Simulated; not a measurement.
# LiH, 216 atoms: molecular dynamics on a GPU

Wanted: a short trajectory of LiH in a cell of 216 atoms; the run's time is noted too.

Program: development build. Level of theory: DFT, PBE, PAW, task md. These are calculated values, not measurements.

### Step 1. Starting point

It holds 108 Li, 108 H; a = 12.240 Å, b = 12.240 Å, c = 12.240 Å, α = 90.00°, β = 90.00°, γ = 90.00°; 8.49 Å³ an atom; space group Fm-3m.

### Step 2. The calculation

input.yaml reads:

```yaml
crystal:
  lattice:
    - [12.24, 0, 0]
    - [0, 12.24, 0]
    - [0, 0, 12.24]
  atoms:
    - { symbol: Li, position: [0.0, 0.0, 0.0] }
    - { symbol: Li, position: [0.0, 0.166666667, 0.166666667] }
    - { symbol: Li, position: [0.166666667, 0.0, 0.166666667] }
    - { symbol: Li, position: [0.166666667, 0.166666667, 0.0] }
    - { symbol: H, position: [0.166666667, 0.166666667, 0.166666667] }
    - { symbol: H, position: [0.166666667, 0.0, 0.0] }
    - { symbol: H, position: [0.0, 0.166666667, 0.0] }
    - { symbol: H, position: [0.0, 0.0, 0.166666667] }
    # [... 204 atom lines left out ...]
    - { symbol: H, position: [0.833333333, 0.833333333, 0.833333333] }
    - { symbol: H, position: [0.833333333, 0.666666667, 0.666666667] }
    - { symbol: H, position: [0.666666667, 0.833333333, 0.666666667] }
    - { symbol: H, position: [0.666666667, 0.666666667, 0.833333333] }
kpoints:
  mp_grid: { grid: [1, 1, 1] }
hamiltonian:
  xc: pbe
  pseudopotentials: { kind: paw, source: jth }
magnetization:
  spin_polarized: false
scf:
  occupations: { method: fixed }
output:
  forces: true
  stress: false
md:
  ensemble: nvt_langevin
  temperature: 500
  timestep: 0.5
  n_steps: 20
  seed: 7
  initial_velocities: maxwell_boltzmann
basis:
  ecutwfc: "550 eV"
```

The run is started by

```sh
$ dft run input.yaml --threads 11 --backend cuda --events-out ev
```

The file ev holds the program's event stream: a line an event, wall_s in seconds from launch. This is an excerpt: events on set-up of hardware, phases and memory, routine notices, empty fields, the tables of k points, levels and occupations and some bookkeeping fields are left out, and numbers are rounded. Long arrays show their count and first entries.

ev:

```text
{"event":"deck_notice","wall_s":0.001,"data":{"kind":"symmetry_auto_disabled","severity":"warning","detail":"md: disabling space-group detection — thermal motion breaks the input geometry's symmetry, so the full k-mesh is solved, and no spatial operation symmetrises the density"}}
[... left out: 3 deck_notice ...]
{"event":"step_started","wall_s":0.001,"data":{"kind":"md"}}
{"event":"scf_started","wall_s":0.300,"data":{"index":0,"role":"production"}}
{"event":"setup","wall_s":0.355,"data":{"n_atoms":216,"n_el":432.0,"n_k":1,"n_k_mesh":1,"folded_by_time_reversal":false,"n_antiunitary_ops":0,"initial_density":"atomic_superposition","n_pw_gamma":53715,"n_alloc":1,"k_batch":1,"species":[{"symbol":"Li","nonlocal_form":{"tabulated_projectors":{"radial_projectors":[{"l":0,"count":3},{"l":1,"count":2}]}}},{"symbol":"H","nonlocal_form":{"tabulated_projectors":{"radial_projectors":[{"l":0,"count":2},{"l":1,"count":1}]}}}],"paw_one_centre_angular_grids":[{"symbol":"Li","lebedev_points":302},{"symbol":"H","lebedev_points":302}],"projector_cells":{"n_cells":1,"n_pools":1,"resident_cells":1,"residency":"resident"},"max_iter":100,"dr2_threshold_ev":1e-07,"energy_gate_ev":0.0001,"density_gate_e_per_ang3":0.0001,"memory":{"phase":"scf loop","residency_gib":2.480853,"carriers":[{"label":"plane-wave basis","size_ [...]
{"event":"scf_iter","wall_s":3.338,"data":{"iter":1,"output_side_evaluated":false,"harris_foulkes_ev":-23968.011715,"e_count_term_ev":0.0,"delta":0.06107,"dr2_ev":61.594437,"dr2_onsite_ev":76.667586,"dr2_onsite_gated":true,"dr2_pauli_tau_gated":false,"ethr_ev":0.01437,"mixer_reset":false,"diag":{"n_sweeps_mean":4.0,"n_hpsi":3193,"n_hpsi_hi":3193,"max_res_ev":1.284651,"ethr_eff_ev":0.01437,"notcnv":0,"deferred":0,"dependent":0,"truncated":0,"double_width_solves":0,"n_k_pools":1,"n_density_pools":1,"spin_down_copied":false},"msr1":{"sigma":0.5,"beta_p":1.0},"discarded_pass":{"ethr_ev":0.1,"density_residual_energy_ev":62.066457}}}
{"event":"scf_iter","wall_s":4.257,"data":{"iter":2,"output_side_evaluated":false,"harris_foulkes_ev":-23913.764209,"e_count_term_ev":0.0,"abs_delta_harris_foulkes_plus_count_term_ev":54.247506,"delta":0.02121,"dr2_ev":8.488712,"dr2_onsite_ev":19.123606,"dr2_onsite_gated":true,"dr2_pauli_tau_gated":false,"band_drift_ev":2.323903,"ethr_ev":0.01426,"mixer_reset":false,"diag":{"n_sweeps_mean":3.0,"n_hpsi":963,"n_hpsi_hi":963,"max_res_ev":0.788091,"ethr_eff_ev":0.01426,"notcnv":0,"deferred":0,"dependent":0,"truncated":0,"double_width_solves":0,"n_k_pools":1,"n_density_pools":1,"spin_down_copied":false},"realised_step":{"norm":164678.572286,"residual_ratio":0.446889},"msr1":{"solve":{"alpha":1.223887,"effective_rank":1.0,"pred_reduction":0.398191,"tr_active":false,"ritz":{"n_memories":1,"values":[{"re":1.171183,"im":0.0,"residual":0.248447,"roundoff_amp [...]
{"event":"scf_iter","wall_s":6.649,"data":{"iter":3,"output_side_evaluated":false,"harris_foulkes_ev":-23904.408368,"e_count_term_ev":0.0,"abs_delta_harris_foulkes_plus_count_term_ev":9.355841,"delta":0.00469,"dr2_ev":0.119683,"dr2_onsite_ev":0.178877,"dr2_onsite_gated":true,"dr2_pauli_tau_gated":false,"band_drift_ev":1.468797,"ethr_ev":2.768e-05,"mixer_reset":false,"diag":{"n_sweeps_mean":5.0,"n_hpsi":2384,"n_hpsi_hi":2384,"max_res_ev":0.06769,"ethr_eff_ev":2.768e-05,"notcnv":0,"deferred":1,"dependent":0,"truncated":0,"double_width_solves":0,"n_k_pools":1,"n_density_pools":1,"spin_down_copied":false},"realised_step":{"norm":134727.450526,"residual_ratio":0.103983},"period2_ratio":1.825003,"msr1":{"solve":{"alpha":1.143737,"effective_rank":0.999774,"pred_reduction":0.814877,"tr_active":false,"ritz":{"n_memories":2,"values":[{"re":1.039439,"im":0.0, [...]
[... 12 lines left out ...]
{"event":"density_extrapolation","wall_s":31.649,"data":{"scheme":"transplant","delta_rho_rms_e_ang3":0.04203,"sad_shift_rms_e_ang3":0.01473,"n_densities":4,"n_orbital_sets":3}}
[... left out: 1 scf_started, 1 setup, 8 scf_iter, 1 scf_done ...]
{"event":"md_step","wall_s":45.434,"data":{"step":2,"time_fs":1.0,"lagrangian_ev":-23904.203872,"lagrangian_sigma0_ev":-23904.203872,"e_kin_ev":13.825988,"temperature_k":495.197308,"n_scf":8,"n_hpsi":13193,"n_hpsi_bands":0,"positions_ang":{"n":216,"first":[[0.01157,0.002323,-0.006016],[-0.002191,2.032506,2.043101],[2.043561,-0.00721,2.037979]]},"velocities_ang_fs":{"n":216,"first":[[0.01202,0.002786,-0.006125],[-0.002438,-0.00899,0.004255],[0.001595,-0.00773,-0.001901]]},"forces_ev_ang":{"n":216,"first":[[-0.0504,0.01364,0.04222],[-0.006736,0.03568,-0.03203],[-0.02037,0.04506,-0.003419]]}}}
[... left out: 17 density_extrapolation, 17 scf_started, 17 setup, 98 scf_iter, 17 scf_done, 16 md_step ...]
{"event":"md_step","wall_s":228.575,"data":{"step":19,"time_fs":9.5,"lagrangian_ev":-23895.685305,"lagrangian_sigma0_ev":-23895.685305,"e_kin_ev":6.061028,"temperature_k":217.084296,"n_scf":5,"n_hpsi":8674,"n_hpsi_bands":0,"positions_ang":{"n":216,"first":[[0.101252,0.002514,-0.05213],[0.003323,1.955836,2.075004],[2.058219,-0.06935,2.000711]]},"velocities_ang_fs":{"n":216,"first":[[0.005618,-0.0004622,-0.00415],[0.002104,-0.009115,0.003775],[0.00254,-0.006018,-0.0053]]},"forces_ev_ang":{"n":216,"first":[[-0.237654,0.04846,0.206979],[-0.02527,0.438381,-0.235684],[-0.187463,0.265431,0.0582]]}}}
{"event":"density_extrapolation","wall_s":228.610,"data":{"scheme":"transplant","delta_rho_rms_e_ang3":0.04296,"sad_shift_rms_e_ang3":0.0118,"n_densities":4,"n_orbital_sets":3}}
{"event":"scf_started","wall_s":228.613,"data":{"index":20,"role":"production"}}
[... left out: 1 setup, 7 scf_iter ...]
{"event":"scf_done","wall_s":241.590,"data":{"n_iterations":7,"n_hpsi":12167,"n_hpsi_bands":0,"free_energy_ev":-23895.522298,"lagrangian_ev":-23895.522298,"components":{"e_band":-9841.260073,"e_kinetic":6119.176239,"e_local":-9063.220989,"e_nonlocal":-10429.085379,"e_hartree":4066.590202,"e_xc":-2897.053525,"e_vxc":-3731.245354,"e_exx":0.0,"e_hubbard":0.0,"e_vhub":0.0,"e_paw":-1780.296246,"e_vpaw":-870.068604,"e_augmentation_tail":0.003438,"e_vtau":0.0,"e_constraint_dc":0.0,"e_ewald":-9911.636038,"e_disp":0.0,"e_smearing":0.0,"e_veff_alias":-1.455e-11,"e_penalty":0.0},"n_electrons":432.0,"fermi_energy_ev":0.628827,"magnetization_mub":0.0,"absolute_magnetization_mub":0.0,"n_hpsi_outside_levels":56,"missing_band_search":"none_missing","greatest_one_centre_occupation":{"electrons":0.990155,"limit":2.0,"site":89,"element":"Li","l":0},"post_processed":f [...]
{"event":"md_step","wall_s":241.598,"data":{"step":20,"time_fs":10.0,"lagrangian_ev":-23895.522298,"lagrangian_sigma0_ev":-23895.522298,"e_kin_ev":5.896619,"temperature_k":211.195738,"n_scf":7,"n_hpsi":12167,"n_hpsi_bands":0,"positions_ang":{"n":216,"first":[[0.103916,0.002313,-0.05391],[0.004468,1.950877,2.076644],[2.059217,-0.07229,1.99836]]},"velocities_ang_fs":{"n":216,"first":[[0.00504,-0.0003427,-0.002976],[0.002474,-0.01072,0.002784],[0.001451,-0.005758,-0.004099]]},"forces_ev_ang":{"n":216,"first":[[-0.238217,0.04627,0.207578],[-0.03512,0.452759,-0.241626],[-0.192759,0.26346,0.06741]]}}}
{"event":"nscf","wall_s":241.661,"data":{"n_k":1,"n_bands":432,"n_guard_bands":0,"n_alloc":1,"k_batch":1}}
{"event":"finished","wall_s":244.643,"data":{"n_pw":53715,"n_kpoints":1,"n_symmetry_ops":1,"n_electrons":432.0,"fermi_energy_ev":0.628827,"magnetization_mub":0.0,"absolute_magnetization_mub":0.0,"n_hpsi_outside_levels":56,"missing_band_search":"none_missing","greatest_one_centre_occupation":{"electrons":0.990155,"limit":2.0,"site":89,"element":"Li","l":0},"n_iterations":7,"n_hpsi":14606,"n_hpsi_bands":2439,"eigensolver":"davidson","preconditioner":"Resta","mixing_algorithm":"MSR1","scf_correction_max_component_ev_ang":0.000229,"dielectric_reading":{"verdict":"not_negative","readings":[{"re":1.250457,"abs_im":0.0,"n_memories":2},{"re":1.165591,"abs_im":0.0,"n_memories":3},{"re":1.099811,"abs_im":0.0,"n_memories":4},{"re":1.01427,"abs_im":0.0,"n_memories":5}],"read_at":"this_close"},"following":{"outcome":"not_followed","why":"no_negative_reading"}," [...]
{"event":"device_alloc_peak","wall_s":244.662,"data":{"alloc_peak_gib":[4.892139]}}
{"event":"step_finished","wall_s":244.662,"data":{"kind":"md"}}
```

It took 4.1 min on 1 × NVIDIA GB300 Max-Q with 11 threads of Arm Neoverse V2 (Grace), shared host; peak host memory 2.2 GiB. Peak allocation on the GPU: 4.9 GiB.

### Step 3. Read from the stream

Residual in the first SCF:

pass, log10 dr2 and a bar:
```
        1        1.8 ##############################
        2        0.9 ###########################
        3       -0.9 #####################
        4       -2.8 ###############
        5       -4.1 ###########
        6       -5.4 #######
        7       -6.2 ####
        8       -7.6
```

Where the time went, from the events:

```
       stage  seconds  share (%)
    start-up      0.3          0
   first SCF       15          6
all after it      230         94
```

The trajectory:

```
time (fs)  T (K)  potential (meV/atom)  SCF passes
      0.0    498                   0.0           8
      0.5    502                   0.2           8
      1.0    495                   0.9           8
      1.5    489                   2.1           8
      2.0    473                   3.7           8
      2.5    457                   5.6           6
      3.0    440                   7.9           6
      3.5    421                  10.5           6
      4.0    402                  13.3           6
      4.5    379                  16.2           6
      5.0    363                  19.3           7
      5.5    337                  22.3           5
      6.0    318                  25.4           5
      6.5    297                  28.3           5
      7.0    277                  31.0           5
      7.5    257                  33.5           5
      8.0    247                  35.8           5
      8.5    233                  37.7           5
      9.0    222                  39.2           5
      9.5    217                  40.4           5
     10.0    211                  41.1           7
```

### Step 4. Outcome

| quantity | value |
| --- | --- |
| time per pass of the first SCF | 1.8 s |
| free energy | -23895.5223 eV (-110.6274 eV/atom) |
| electrons solved for | 432 |
| SCF passes in all | 129 |
| largest force | 1.303 eV/Å |
| steps | 20 of 0.50 fs |
| temperature, first and last | 498, 211 K |
| time a step (median) | 11 s |
| wall time | 4.1 min (1 × NVIDIA GB300 Max-Q with 11 threads of Arm Neoverse V2 (Grace), shared host) |

What this shows: Of the time up to the last event, 94 % went to the work after the first SCF. At 11 s a step, one picosecond costs about 6 h on this hardware. 10 fs are too few for averages. 
